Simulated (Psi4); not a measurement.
**PBE0/def2-TZVP (density fitting with def2-universal-jkfit, core potential, sweep point 3) run of [SnH5]− (SMILES [H][Sn-]([H])([H])([H])[H])**

What is the vertical ionisation energy of [SnH5]− at PBE0/def2-TZVP (density fitting with def2-universal-jkfit, core potential, sweep point 3)? 

The results are computed with Psi4 1.11.

2 further runs of the same task are left out: 2 set aside as unsound or not needed.

## 1. The structure to begin with

The species is [SnH5]− (6 atoms), meant as a singlet with charge -1. SMILES: `[H][Sn-]([H])([H])([H])[H]`. The shape comes from GFN2-xTB, which is rough for such elements, and wasn't checked as a minimum.

Bond lengths: Sn1–H2 1.885 Å, Sn1–H3 1.889 Å, Sn1–H4 1.782 Å, Sn1–H5 1.783 Å, Sn1–H6 1.782 Å. Angles: H2–Sn1–H3 179.8°, H2–Sn1–H4 90.0°, H2–Sn1–H5 89.9°, H2–Sn1–H6 90.0°, H3–Sn1–H4 90.0°, H3–Sn1–H5 89.9°, H3–Sn1–H6 90.2°, H4–Sn1–H5 120.0°, H4–Sn1–H6 120.0°, H5–Sn1–H6 119.9°.

## 2. A single-point energy at PBE0/def2-TZVP (density fitting with def2-universal-jkfit, core potential, sweep point 3)

h5sn.dat reads:

```
memory 1600 mb

molecule {
  -1 1
  Sn     0.000450    -0.001410     0.000420
  H     -0.020070    -0.006290     1.885790
  H      0.020250     0.010720    -1.888030
  H      1.782780     0.010780     0.018860
  H     -0.902470     1.535970    -0.003420
  H     -0.880950    -1.549760    -0.013620
  symmetry c1
}

set basis def2-TZVP
set puream true
set scf_type df
set dft_radial_points 99
set dft_spherical_points 590
set df_basis_scf def2-universal-jkfit

e, wfn = energy('pbe0', return_wfn=True)
```

On the command line:

```console
$ psi4 h5sn.dat h5sn.out -n 1
```

h5sn.out:

```text
[...]
    !!!  WARNING: ECP capability is in beta. Please check occupations closely.  !!!
[...]
  Running in c1 symmetry.
[...]
  Nuclear repulsion =   33.811612386778179
[...]
  Multiplicity = 1
[...]
  Nalpha       = 14
  Nbeta        = 14
[...]
    Number of basis functions: 80
[...]
 WARNING: Atomic UHF is not converging! Try casting from a smaller basis or call Rob at CCMST.
   -------------------------
[...]
   @DF-RKS iter   1:  -216.95398450276568   -1.08069e+00   8.60511e-03 ADIIS/DIIS
[...]
   @DF-RKS iter   6:  -217.23166666947026   -1.30083e-07   9.27314e-07 DIIS
[...]
    Orbital Energies [Eh]
    ---------------------
    Doubly Occupied:
       1A     -4.927445     2A     -3.261098     3A     -3.261083
       4A     -3.256737     5A     -0.826689     6A     -0.826674
       7A     -0.824075     8A     -0.820062     9A     -0.820050
      10A     -0.318490    11A     -0.135872    12A     -0.135612
      13A     -0.121431    14A     -0.009883
[...]
  @DF-RKS Final Energy:  -217.23166666947026
   => Energetics <=
    Nuclear Repulsion Energy =             33.8116123867781795
    One-Electron Energy =                -452.3191504014394013
    Two-Electron Energy =                 216.5552156399727437
    DFT Exchange-Correlation Energy =     -15.2793442947817706
    Empirical Dispersion Energy =           0.0000000000000000
    VV10 Nonlocal Energy =                  0.0000000000000000
    Total Energy =                       -217.2316666694702576
[...]
 Multipole Moments:
 ------------------------------------------------------------------------------------
     Multipole            Electronic (a.u.)      Nuclear  (a.u.)        Total (a.u.)
 ------------------------------------------------------------------------------------
 L = 1.  Multiply by 2.5417464519 to convert [e a0] to [Debye]
 Dipole X            :          0.0050719           -0.0040058            0.0010661
 Dipole Y            :         -0.0196592            0.0125200           -0.0071392
 Dipole Z            :          0.0087920           -0.0037250            0.0050670
 Magnitude           :                                                    0.0088192
[...]
```

It took 20 s on 1 thread of Intel Xeon Platinum 8259CL at 2.50GHz (Skylake/Cascade Lake), shared host; peak memory 0.93 GiB.

## 3. Doublet neutral SnH5 at the same level

input.in reads:

```
memory 1600 mb

molecule m {
  0 2
  Sn     0.000450    -0.001410     0.000420
  H     -0.020070    -0.006290     1.885790
  H      0.020250     0.010720    -1.888030
  H      1.782780     0.010780     0.018860
  H     -0.902470     1.535970    -0.003420
  H     -0.880950    -1.549760    -0.013620
  symmetry c1
}

set globals {
  basis                def2-TZVP
  reference            uks
  puream               true
  scf_type             df
  dft_radial_points    99
  dft_spherical_points 590
  df_basis_scf         def2-universal-jkfit
  maxiter              100
}

energy("pbe0")
```

On the command line:

```console
$ psi4 input.in input.out -n 1
```

input.out:

```text
[...]
    !!!  WARNING: ECP capability is in beta. Please check occupations closely.  !!!
[...]
  Running in c1 symmetry.
[...]
  Nuclear repulsion =   33.811612386778179
[...]
  Multiplicity = 2
[...]
  Nalpha       = 14
  Nbeta        = 13
[...]
    Number of basis functions: 80
[...]
 WARNING: Atomic UHF is not converging! Try casting from a smaller basis or call Rob at CCMST.
   -------------------------
[...]
   @DF-UKS iter   1:  -216.96397545691704   -1.09068e+00   7.64233e-03 DIIS/ADIIS
[...]
   @DF-UKS iter   8:  -217.15078766836447   -5.35423e-08   5.20122e-07 DIIS
[...]
   @S^2 Observed:                7.706394116E-01
[...]
    Orbital Energies [Eh]
    ---------------------
    Alpha Occupied:
       1A     -5.151958     2A     -3.484243     3A     -3.483531
       4A     -3.483519     5A     -1.051690     6A     -1.047293
       7A     -1.047280     8A     -1.043639     9A     -1.043631
      10A     -0.546130    11A     -0.382860    12A     -0.354166
      13A     -0.354044    14A     -0.266881
    Alpha Virtual:
      15A     -0.015031    16A      0.025887    17A      0.026071
      18A      0.078843    19A      0.095259    20A      0.095302
      21A      0.100222    22A      0.146647    23A      0.146681
      24A      0.219517    25A      0.245414    26A      0.290546
[...]
  @DF-UKS Final Energy:  -217.15078766836447
   => Energetics <=
    Nuclear Repulsion Energy =             33.8116123867781795
    One-Electron Energy =                -446.2988557450096323
    Two-Electron Energy =                 210.4028466532121797
    DFT Exchange-Correlation Energy =     -15.0663909633451762
    Empirical Dispersion Energy =           0.0000000000000000
    VV10 Nonlocal Energy =                  0.0000000000000000
    Total Energy =                       -217.1507876683644724
[...]
 Multipole Moments:
 ------------------------------------------------------------------------------------
     Multipole            Electronic (a.u.)      Nuclear  (a.u.)        Total (a.u.)
 ------------------------------------------------------------------------------------
 L = 1.  Multiply by 2.5417464519 to convert [e a0] to [Debye]
 Dipole X            :          0.0049439           -0.0040058            0.0009381
 Dipole Y            :         -0.0136128            0.0125200           -0.0010928
 Dipole Z            :          0.0028959           -0.0037250           -0.0008290
 Magnitude           :                                                    0.0016618
[...]
```

It took 29 s on 1 thread of Intel Xeon Platinum 8259CL at 2.50GHz (Skylake/Cascade Lake), shared host; peak memory 0.94 GiB.

## 4. Outcome

At PBE0/def2-TZVP (density fitting with def2-universal-jkfit, core potential, sweep point 3):

| quantity | value |
| --- | --- |
| singlet [SnH5]−: total energy | -217.23167 Eh |
| singlet [SnH5]−: HOMO energy | -0.27 eV |
| singlet [SnH5]−: LUMO energy | 5.08 eV |
| singlet [SnH5]−: HOMO–LUMO gap (to an unbound level, set by the basis) | 5.34 eV |
| doublet neutral SnH5: total energy | -217.15079 Eh |
| doublet neutral SnH5: dipole moment | 0.00 D |
| doublet neutral SnH5: HOMO energy (highest over α and β) | -7.26 eV |
| doublet neutral SnH5: LUMO energy (lowest over α and β) | -4.11 eV |
| doublet neutral SnH5: ⟨S²⟩ | 0.771 |
| vertical detachment energy (to the doublet neutral) | 2.201 eV |

**Reading.** Removing an electron at fixed nuclei costs 2.20 eV (212 kJ/mol). −ε(HOMO) before ionisation, 0.27 eV, is 1.93 eV below this ionisation energy.
